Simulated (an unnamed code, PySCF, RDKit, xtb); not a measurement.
# Which structure has the formula SiNH3ClO+?

Given the formula SiNH3ClO+ (charge +1) and nothing else, which arrangement of the atoms is the most stable in the gas at 298.15 K, and what are its properties?

Plan: many cheap relaxations first (GFN2-xTB), then density-functional screening, relaxation at PBE0-D3(BJ)/def2-SVP, vibrations and a final energy. The numbers are computed, not measured.

7 further runs of the same task are left out: 7 set aside as unsound or not needed.

### Step 1. Candidates

All bonding patterns within simple valence rules are listed by program: one Lewis structure each, at most two rings and one unusual centre or charged pair. O–O, O–halogen and N–halogen bonds and N–N–N chains are not drawn. That gives 23 candidates.

c009 N=[Si]([OH2+])Cl; c012 [OH2+]/N=[SiH]/Cl; c020 Cl[Si@@H]1N[OH+]1; c042 O/[NH+]=[SiH]/Cl; c082 N=[O+][SiH2]Cl; c104 N[OH+][Si]Cl (triplet); c137 Cl[Si-]1[NH2+][OH+]1; c139 [OH2+]N[Si]Cl; c154 [NH3+]O[Si]Cl; c189 [OH2+]N[Si]Cl (triplet); c305 O[NH2+][Si]Cl (triplet); c649 [NH2+]=[Si](O)Cl; c653 O[NH2+][Si]Cl; c684 [NH3+][Si](=O)Cl; c710 O/[NH+]=[SiH]\Cl; c761 Cl[Si@@H]1[NH2+]O1; c805 [OH+]=N[SiH2]Cl; c853 [OH2+]/N=[SiH]\Cl; c886 N[OH+][Si]Cl; c906 NO[SiH+]Cl; c978 [O-][NH2+][SiH+]Cl; c982 [NH3+]O[Si]Cl (triplet); c990 O=[NH+][SiH2]Cl.

Candidates are built by distance geometry, with a force field where one applies, in up to four conformers (letters a to d). 3 starts with atoms placed at random are added, to find patterns that the rules miss.

### Step 2. First filter: tight binding

All 41 starts are relaxed the same way. One of them, c710a (enumerated, embedded by distance geometry and MMFF94), in full:

start.xyz

```xyz
7
c710a
Cl     0.879357     1.099002    -4.221048
N      0.063445    -0.637418    -1.823635
O     -0.576401     0.436440    -1.063540
Si    -0.232395    -0.479423    -3.509592
H      0.212953     0.874092    -0.634290
H     -0.382601    -1.492202    -1.465275
H      0.295033    -1.716715    -4.105292
```

Launch:

```console
$ xtb start.xyz --gfn 2 --opt --chrg 1
```

What it wrote (excerpt; [...] marks lines left out):

```text
* xtb version 6.7.1
[...]
          :  # basis functions                  31          :
[...]
          :  # electrons                        24          :
[...]
          :  Hamiltonian                  GFN2-xTB          :
[...]
          :  net charge                          1          :
          :  unpaired electrons                  0          :
[...]
   *** convergence criteria satisfied after 15 iterations ***
[...]
   *** GEOMETRY OPTIMIZATION CONVERGED AFTER 20 ITERATIONS ***
[...]
   *** convergence criteria satisfied after 3 iterations ***
[...]
         ::                     SUMMARY                     ::
         :::::::::::::::::::::::::::::::::::::::::::::::::::::
         :: total energy             -14.361376172917 Eh    ::
         :: gradient norm              0.000717359436 Eh/a0 ::
         :: HOMO-LUMO gap              3.754614535357 eV    ::
         ::.................................................::
         :: SCC energy               -14.443302717375 Eh    ::
         :: -> isotropic ES            0.127857810197 Eh    ::
         :: -> anisotropic ES         -0.013723662093 Eh    ::
         :: -> anisotropic XC         -0.010791314699 Eh    ::
         :: -> dispersion             -0.003596392509 Eh    ::
         :: repulsion energy           0.081926544458 Eh    ::
         :: add. restraining           0.000000000000 Eh    ::
         :: total charge               1.000000000000 e     ::
         :::::::::::::::::::::::::::::::::::::::::::::::::::::
[...]
        12        2.0000           -0.6028852             -16.4053 (HOMO)
        13                         -0.4649056             -12.6507 (LUMO)
[...]
          | TOTAL ENERGY              -14.361376172917 Eh   |
          | GRADIENT NORM               0.000717359436 Eh/α |
          | HOMO-LUMO GAP               3.754614535357 eV   |
           -------------------------------------------------
[...]
```

### Step 3. What the search left

41 of the 41 relaxations converged; 12 ended on a minimum already found. 29 distinct structures remain, the lowest 22 here:

| label | start | SMILES after | spin | energy (kcal/mol) | note |
| --- | --- | --- | --- | --- | --- |
| c649a | drawn | [NH2+]=[Si](O)Cl | singlet | 0.0 |  |
| c684a | drawn | [NH3+][Si](=O)Cl | singlet | 12.3 |  |
| c009a | drawn | N=[Si]([OH2+])Cl | singlet | 39.4 |  |
| c906b | drawn | NO[SiH+]Cl | singlet | 60.2 |  |
| c761a | drawn | Cl[Si@@H]1[NH2+]O1 | singlet | 65.3 |  |
| c805a | drawn | O/[NH+]=[SiH]\Cl | singlet | 68.1 | bonds changed |
| c042a | drawn | O/[NH+]=[SiH]/Cl | singlet | 69.6 |  |
| c805b | drawn | O/[NH+]=[SiH]/Cl | singlet | 71.8 | bonds changed |
| c154a | drawn | [NH3+]O[Si]Cl | singlet | 84.2 |  |
| c137a | drawn | O[NH2+][Si]Cl | singlet | 95.2 | bonds changed |
| c653b | drawn | O[NH2+][Si]Cl | singlet | 96.1 |  |
| c853a | drawn | [OH2+]/N=[SiH]\Cl | singlet | 96.4 |  |
| c012a | drawn | [OH2+]/N=[SiH]/Cl | singlet | 97.1 |  |
| c653a | drawn | O[NH2+][Si]Cl | singlet | 97.1 |  |
| c886a | drawn | N[OH+][Si]Cl | singlet | 97.2 |  |
| c886c | drawn | N[OH+][Si]Cl | singlet | 97.6 |  |
| c982b | drawn | [NH3].[O][Si][Cl] ‡ | triplet | 104.0 | fell apart |
| c139b | drawn | [OH][NH][Si][ClH] ‡ | singlet | 108.1 | bonds changed |
| c104b | drawn | [NH3].[O][Si][Cl] ‡ | triplet | 110.2 | fell apart |
| c270 | random | [ClH+][Si@@H]1NO1 | singlet | 110.4 |  |
| c139a | drawn | [OH2+]N[Si]Cl | singlet | 111.2 |  |
| c030 | random | [OH][N][SiH][ClH] ‡ | singlet | 117.0 |  |

‡ marks the bonded skeleton alone, with all bonds drawn single: no Lewis structure was assigned that passes a check against the bond lengths.

GFN2-xTB has no spin polarisation, so it can't rank spin states and is rough for open shells.

### Step 4. Screening with a density functional

A choice of the minima (the low ones first, few conformers of a pattern, up to a cap) and the lowest that fell apart get a single point at r2SCAN-D4/def2-SVP on the tight-binding geometry, and one at HF/STO-3G for comparison. The lowest singlets are also tried as triplets at the same geometry (label ending in t). The first, c649a:

input.yaml

```yaml
crystal:
  periodic: [false, false, false]
  atoms:
    - {symbol: Cl, position_ang: [0.272936, 0.890651, -4.598518]}
    - {symbol: N, position_ang: [0.058162, 0.411562, -1.422197]}
    - {symbol: O, position_ang: [-0.021949, -1.709730, -3.208468]}
    - {symbol: Si, position_ang: [0.096522, -0.156057, -2.996547]}
    - {symbol: H, position_ang: [0.124577, 1.391996, -1.177765]}
    - {symbol: H, position_ang: [-0.029285, -0.172364, -0.597332]}
    - {symbol: H, position_ang: [-0.126387, -2.475268, -2.637294]}
basis:
  gaussian: {orbitals: def2-SVP}
hamiltonian: {xc: {name: r2SCAN}, dispersion: d4}
total_charge: 1
scf: {lower_state_search: off}
output: {orbitals: {seedname: orbitals}}
```

Launch:

```console
$ dft run input.yaml --threads 1 --pin off --max-ram 2610MiB --events-out events.jsonl --progress --plain --runs-dir runs
```

What it wrote (excerpt; [...] marks lines left out):

```text
Warning: RAYON_NUM_THREADS=1 ignored (pool sized by the plan → 1); use --threads N
Functional definition: r2SCAN
  name "r2SCAN"
[...]
880 factors; their error is unknown
[...]
mean field -23969.01657450 eV, -880.8451123299 hartree, gradient 3.8e-6 eV, S^2 0.000000; 0 other end points of the search recorded, 0 dependent functions left out
reference -23969.01658203 eV, -880.8451126067 hartree; 24, 24 occupied and 55, 55 virtual orbitals, 880 factors
Total energy: -23969.04851809 eV, -880.8462862352 hartree
Checks for a lower state left out: stability, starts, cluster_reference, orbital_swaps, neighbouring_geometries, increment
```

It took 3.9 s on 1 thread of Intel Xeon at 2.50GHz (Skylake/Cascade Lake), shared host; peak memory 0.11 GiB.

Relative energies in kcal/mol, each column from its lowest structure that stays in one piece:

```csv
label,SMILES,spin,GFN2-xTB,HF/STO-3G,r2SCAN-D4/def2-SVP
c649a,[NH2+]=[Si](O)Cl,singlet,0.0,0.0,0.0
c684a,[NH3+][Si](=O)Cl,singlet,12.3,33.3,29.5
c009a,N=[Si]([OH2+])Cl,singlet,39.4,62.7,59.5
c906b,NO[SiH+]Cl,singlet,60.2,56.1,88.2
c982b,[NH3].[O][Si][Cl] ‡,triplet,104.0,89.6,88.9
c649at,[NH2+]=[Si](O)Cl,triplet,–,–,135.7
c009at,N=[Si]([OH2+])Cl,triplet,–,–,138.7
c684at,[NH3+][Si](=O)Cl,triplet,–,–,140.8
```

‡ marks the bonded skeleton alone, with all bonds drawn single: no Lewis structure was assigned that passes a check against the bond lengths.

### Step 5. A second chance for lost patterns

Some ordinary bonding patterns rearranged or fell apart under GFN2-xTB. Their starts are relaxed at r2SCAN-D4/def2-SVP instead (label ending in r). The first, c020ar:

input.yaml

```yaml
crystal:
  periodic: [false, false, false]
  atoms:
    - {symbol: Cl, position_ang: [-1.284406, -1.670713, -1.744207]}
    - {symbol: N, position_ang: [0.360002, 0.891007, -2.116196]}
    - {symbol: O, position_ang: [0.212475, 0.111557, -3.315251]}
    - {symbol: Si, position_ang: [0.512141, -0.742837, -1.890197]}
    - {symbol: H, position_ang: [1.669346, -1.550196, -2.150536]}
    - {symbol: H, position_ang: [-0.567553, 1.270305, -1.910383]}
    - {symbol: H, position_ang: [-0.695984, -0.144013, -3.589347]}
basis:
  gaussian: {orbitals: def2-SVP}
total_charge: 1
hamiltonian: {xc: {name: r2SCAN}, dispersion: d4}
scf: {lower_state_search: "off"}
relax: {f_tol: 0.01}
output: {orbitals: {seedname: orbitals}}
```

Launch:

```console
$ dft run input.yaml --threads 1 --pin off --max-ram 2610MiB --events-out events.jsonl --progress --plain --runs-dir runs
```

What it wrote (excerpt; [...] marks lines left out):

```text
Warning: RAYON_NUM_THREADS=1 ignored (pool sized by the plan → 1); use --threads N
[...]
[... 2 set-up lines as earlier in the session ...]
[...]
880 factors; their error is unknown
[...]
mean field -23964.11893226 eV, -880.6651272975 hartree, gradient 6.4e-6 eV, S^2 0.000000; 0 other end points of the search recorded, 0 dependent functions left out
[...]
reference -23964.11893953 eV, -880.6651275646 hartree; 24, 24 occupied and 55, 55 virtual orbitals, 880 factors
[...]
Atom 3 at     0.404651    -0.895934    -1.972299 Å, force     0.002288    -0.000862    -0.000081 eV/Å
Atom 4 at     1.718808    -1.535449    -1.933527 Å, force    -0.003415     0.001506     0.000058 eV/Å
Atom 5 at    -0.489382     1.391228    -1.916134 Å, force     0.000123    -0.001343    -0.002277 eV/Å
Atom 6 at    -0.745186     0.222144    -3.823856 Å, force     0.001100    -0.000146     0.001865 eV/Å
Dipole moment:    -0.089054     0.327841    -0.165279 e Å
Checks for a lower state left out: stability, starts, cluster_reference, orbital_swaps, neighbouring_geometries, increment
```

It took 54 s on 1 thread of Intel Xeon at 2.50GHz (Skylake/Cascade Lake), shared host; peak memory 0.15 GiB.

Energies at r2SCAN-D4/def2-SVP after that relaxation, from the lowest structure of the screen (which was not relaxed at this level):

| label | SMILES | spin | energy (kcal/mol) |
| --- | --- | --- | --- |
| c020ar | Cl[Si@@H]1N[OH+]1 | singlet | 91.7 |
| c805ar | [OH+]=N[SiH2]Cl | singlet | 125.9 |

### Step 6. Third filter: density-functional geometries

3 candidates are relaxed at PBE0-D3(BJ)/def2-SVP (chosen among the lowest in one piece). The first, c649a:

input.yaml

```yaml
crystal:
  periodic: [false, false, false]
  atoms:
    - symbol: Cl
      position_ang: [0.272936, 0.890651, -4.598518]
    - symbol: "N"
      position_ang: [0.058162, 0.411562, -1.422197]
    - symbol: O
      position_ang: [-0.021949, -1.709730, -3.208468]
    - symbol: Si
      position_ang: [0.096522, -0.156057, -2.996547]
    - symbol: H
      position_ang: [0.124577, 1.391996, -1.177765]
    - symbol: H
      position_ang: [-0.029285, -0.172364, -0.597332]
    - symbol: H
      position_ang: [-0.126387, -2.475268, -2.637294]
basis:
  gaussian: {orbitals: def2-SVP}
total_charge: 1
hamiltonian: {xc: {name: PBE0}, dispersion: d3bj}
scf: {lower_state_search: off}
relax: {f_tol: 0.003}
```

Launch:

```console
$ dft run input.yaml --threads 1 --pin off --max-ram 2610MiB --events-out events.jsonl --progress --plain --runs-dir runs
```

What it wrote (excerpt; [...] marks lines left out):

```text
Warning: RAYON_NUM_THREADS=1 ignored (pool sized by the plan → 1); use --threads N
[...]
Functional definition: PBE0
  name "PBE0"
[...]
802 factors; integrals over basis functions are off by at most 4.2e-4 eV
[...]
mean field -23960.99455374 eV, -880.5503085044 hartree, gradient 1.9e-6 eV, S^2 0.000000; 0 other end points of the search recorded, 0 dependent functions left out
[...]
Atom 3 at     0.087310    -0.220441    -2.938431 Å, force     0.000004     0.000701    -0.000106 eV/Å
Atom 4 at     0.137781     1.433346    -1.267748 Å, force     0.000144     0.001689     0.000325 eV/Å
Atom 5 at    -0.031174    -0.108364    -0.568684 Å, force     0.000144     0.000743    -0.001287 eV/Å
Atom 6 at    -0.124881    -2.542312    -2.682721 Å, force     0.000140    -0.000870     0.000642 eV/Å
Dipole moment:    -0.074666    -0.266955     0.956055 e Å
Checks for a lower state left out: stability, starts, cluster_reference, orbital_swaps, neighbouring_geometries, increment
```

It took 37 s on 1 thread of Intel Xeon at 2.50GHz (Skylake/Cascade Lake), shared host; peak memory 0.15 GiB.

Energy change by step (eV): 0.0000, -0.0709, -0.0942, -0.0971, -0.0979, -0.0986, -0.0986, -0.0986.

After the run. Bond lengths: Cl1–Si4 1.964 Å, N2–Si4 1.644 Å, O3–Si4 1.582 Å, N2–H5 1.019 Å, N2–H6 1.019 Å, O3–H7 0.966 Å. Angles: Cl1–Si4–N2 119.7°, Cl1–Si4–O3 115.8°, N2–Si4–O3 124.5°, Si4–N2–H5 122.2°, Si4–N2–H6 124.6°, Si4–O3–H7 132.5°, H5–N2–H6 113.2°.

### Step 7. The relaxed candidates

```csv
label,spin,r2SCAN-D4/def2-SVP (kcal/mol),"PBE0-D3(BJ)/def2-SVP, relaxed (kcal/mol)",time
c649a,singlet,0.0,0.0,37 s
c684a,singlet,29.5,30.9,34 s
c009a,singlet,59.5,57.6,59 s
```

c649a: Bond lengths: Cl1–Si4 1.964 Å, N2–Si4 1.644 Å, O3–Si4 1.582 Å, N2–H5 1.019 Å, N2–H6 1.019 Å, O3–H7 0.966 Å. Angles: Cl1–Si4–N2 119.7°, Cl1–Si4–O3 115.8°, N2–Si4–O3 124.5°, Si4–N2–H5 122.2°, Si4–N2–H6 124.6°, Si4–O3–H7 132.5°, H5–N2–H6 113.2°.

c684a: Bond lengths: Cl1–Si4 1.977 Å, N2–Si4 1.889 Å, O3–Si4 1.511 Å, N2–H5 1.032 Å, N2–H6 1.030 Å, N2–H7 1.032 Å. Angles: Cl1–Si4–N2 105.4°, Cl1–Si4–O3 142.1°, N2–Si4–O3 112.5°, Si4–N2–H5 109.5°, Si4–N2–H6 116.5°, Si4–N2–H7 109.5°, H5–N2–H6 107.8°, H5–N2–H7 105.1°, H6–N2–H7 107.8°.

c009a: Bond lengths: Cl1–Si4 1.985 Å, N2–Si4 1.562 Å, O3–Si4 1.804 Å, N2–H5 1.017 Å, O3–H6 0.979 Å, O3–H7 0.975 Å. Angles: Cl1–Si4–N2 156.0°, Cl1–Si4–O3 101.8°, N2–Si4–O3 102.2°, Si4–N2–H5 131.3°, Si4–O3–H6 116.3°, Si4–O3–H7 129.8°, H6–O3–H7 113.9°.

### Step 8. Harmonic analysis of the finalists

The lowest few in one piece go on as finalists. Harmonic vibrations at PBE0-D3(BJ)/def2-SVP test each finalist and give the zero-point energy and the thermal terms. The first, c649a:

input.yaml

```yaml
crystal:
  periodic: [false, false, false]
  atoms:
    - {symbol: Cl, position_ang: [0.271949, 0.955861, -4.500712]}
    - {symbol: N, position_ang: [0.061063, 0.429599, -1.428797]}
    - {symbol: O, position_ang: [-0.027471, -1.766899, -3.251029]}
    - {symbol: Si, position_ang: [0.087310, -0.220441, -2.938431]}
    - {symbol: H, position_ang: [0.137781, 1.433346, -1.267748]}
    - {symbol: H, position_ang: [-0.031174, -0.108364, -0.568684]}
    - {symbol: H, position_ang: [-0.124881, -2.542312, -2.682721]}
basis:
  gaussian: {orbitals: def2-SVP}
total_charge: 1
hamiltonian: {xc: pbe0, dispersion: d3bj}
scf: {lower_state_search: off}
phonons: {}
```

Launch:

```console
$ dft run input.yaml --threads 1 --pin off --max-ram 2610MiB --events-out events.jsonl --progress --plain --runs-dir runs
```

What it wrote (excerpt; [...] marks lines left out):

```text
Warning: RAYON_NUM_THREADS=1 ignored (pool sized by the plan → 1); use --threads N
[... 2 set-up lines as earlier in the session ...]
[...]
803 factors; integrals over basis functions are off by at most 3.9e-4 eV
[...]
mean field -23961.09292165 eV, -880.5539234584 hartree, gradient 1.8e-6 eV, S^2 0.000000; 0 other end points of the search recorded, 0 dependent functions left out
[...]
Atom 5 at    -0.031174    -0.108364    -0.568684 Å, force     0.000143     0.000750    -0.001262 eV/Å
Atom 6 at    -0.124881    -2.542312    -2.682721 Å, force     0.000139    -0.000848     0.000691 eV/Å
Dipole moment:    -0.074666    -0.266956     0.956054 e Å
Vibrations: 227.73 276.40 292.98 325.74 437.69 553.22 571.77 611.20 803.22 1011.54 1153.43 1523.84 3566.44 3665.00 3886.19 cm⁻¹, zero-point energy 1.172047 eV
Checks for a lower state left out: stability, starts, cluster_reference, orbital_swaps, neighbouring_geometries, increment
```

Wall time 2.5 min (1 thread of Intel Xeon at 2.50GHz (Skylake/Cascade Lake), shared host); peak memory 0.15 GiB.

### Step 9. c684a is a saddle point: moving off it

The lowest mode of c684a is imaginary, 75i cm⁻¹. The structure is pushed 0.25 Å along it and relaxed again.

input.yaml

```yaml
crystal:
  periodic: [false, false, false]
  atoms:
    - {symbol: Cl, position_ang: [0.817015, 0.105508, -4.699287]}
    - {symbol: "N", position_ang: [-0.664310, -0.210001, -2.003590]}
    - {symbol: O, position_ang: [2.102640, -0.808295, -1.788877]}
    - {symbol: Si, position_ang: [1.055799, -0.379722, -2.794803]}
    - {symbol: H, position_ang: [-0.809983, -1.040539, -1.369336]}
    - {symbol: H, position_ang: [-1.465547, -0.147025, -2.697788]}
    - {symbol: H, position_ang: [-0.683583, 0.649865, -1.388309]}
basis:
  gaussian:
    orbitals: def2-SVP
hamiltonian:
  xc: pbe0
  dispersion: d3bj
relax:
  f_tol: 0.003
total_charge: 1
scf:
  lower_state_search: off
```

Launch:

```console
$ dft run input.yaml --threads 1 --pin off --max-ram 2610MiB --events-out events.jsonl --progress --plain --runs-dir runs
```

What it wrote (excerpt; [...] marks lines left out):

```text
Warning: RAYON_NUM_THREADS=1 ignored (pool sized by the plan → 1); use --threads N
[...]
[... 2 set-up lines as earlier in the session ...]
[...]
805 factors; integrals over basis functions are off by at most 4.0e-4 eV
[...]
mean field -23959.69754263 eV, -880.5026442255 hartree, gradient 2.7e-6 eV, S^2 0.000000; 0 other end points of the search recorded, 0 dependent functions left out
[...]
Atom 3 at     1.045738    -0.419929    -2.800369 Å, force     0.000320     0.001201     0.000803 eV/Å
Atom 4 at    -0.626593    -0.671344    -1.082162 Å, force     0.000086    -0.000063     0.000442 eV/Å
Atom 5 at    -1.422553    -0.618511    -2.542885 Å, force     0.000082     0.000309     0.000245 eV/Å
Atom 6 at    -0.911221     0.782876    -1.840085 Å, force     0.000387    -0.001015    -0.000213 eV/Å
Dipole moment:    -1.515359     0.326882     0.450092 e Å
Checks for a lower state left out: stability, starts, cluster_reference, orbital_swaps, neighbouring_geometries, increment
```

It took 96 s on 1 thread of Intel Xeon at 2.50GHz (Skylake/Cascade Lake), shared host; peak memory 0.16 GiB.

The energy changes by -0.28 kcal/mol.

### Step 10. Thermal terms of the finalists

At 298.15 K and 1 atm, ideal gas, rigid rotor and harmonic oscillator:

```
label            SMILES     spin  point group  lowest mode (cm⁻¹)  zero-point (kcal/mol)  G − E (kcal/mol)
c649a  [NH2+]=[Si](O)Cl  singlet           Cs                 228                   27.0               8.9
c684a  [NH3+][Si](=O)Cl  singlet           Cs                  75                   28.4               9.7
c009a  N=[Si]([OH2+])Cl  singlet           Cs                 198                   26.3               7.9
```

### Step 11. The final energy

Single points at CCSD(T)/def2-TZVP on the refined geometries decide the order.

c649a, CCSD(T)/def2-TZVP:

input.yaml

```yaml
crystal:
  periodic: [false, false, false]
  atoms:
    - symbol: Cl
      position_ang: [0.271949, 0.955861, -4.500712]
    - symbol: "N"
      position_ang: [0.061063, 0.429599, -1.428797]
    - symbol: O
      position_ang: [-0.027471, -1.766899, -3.251029]
    - symbol: Si
      position_ang: [0.087310, -0.220441, -2.938431]
    - symbol: H
      position_ang: [0.137781, 1.433346, -1.267748]
    - symbol: H
      position_ang: [-0.031174, -0.108364, -0.568684]
    - symbol: H
      position_ang: [-0.124881, -2.542312, -2.682721]
basis:
  gaussian:
    orbitals: def2-TZVP
correlation:
  method: ccsd_t
  frozen_orbitals: {"N": 1, Cl: 5, O: 1, H: 0, Si: 5}
total_charge: 1
```

Launch:

```console
$ dft run input.yaml --threads 1 --pin off --max-ram 2610MiB --events-out events.jsonl --progress --plain --runs-dir runs
```

What it wrote (excerpt; [...] marks lines left out):

```text
Warning: RAYON_NUM_THREADS=1 ignored (pool sized by the plan → 1); use --threads N
Functional definition: HF
  name "HF"
[...]
984 factors; integrals over basis functions are off by at most 1.6e-3 eV
[...]
mean field -23931.01726201 eV, -879.4486633529 hartree, gradient 2.2e-6 eV, S^2 0.000000; 0 other end points of the search recorded, 0 dependent functions left out
12 core orbitals not correlated: weight in the atoms' cores, before any rotation towards them, 1.000 or more for the frozen orbitals, at most 0.000 for the correlated occupied ones
reference -23931.01726201 eV, -879.4486633529 hartree; 12, 12 occupied and 130, 130 virtual orbitals, 984 factors
second order -19.53048741 eV of doubles, -0.00000000 eV of singles
cycle   1  -19.82795040 eV  change   -3.0e-1 eV  update   8.9e-2
[...]
cycle   9  -20.32800973 eV  change   -1.6e-5 eV  update   1.7e-5
perturbative correction -0.79799785 eV, -0.0293258802 hartree
Total energy: -23952.14326960 eV, -880.2250298119 hartree
```

Run time: 65 s. Hardware: 1 thread of Intel Xeon at 2.50GHz (Skylake/Cascade Lake), shared host; peak memory 1 GiB.

(Part 1 of 2 ends here.)
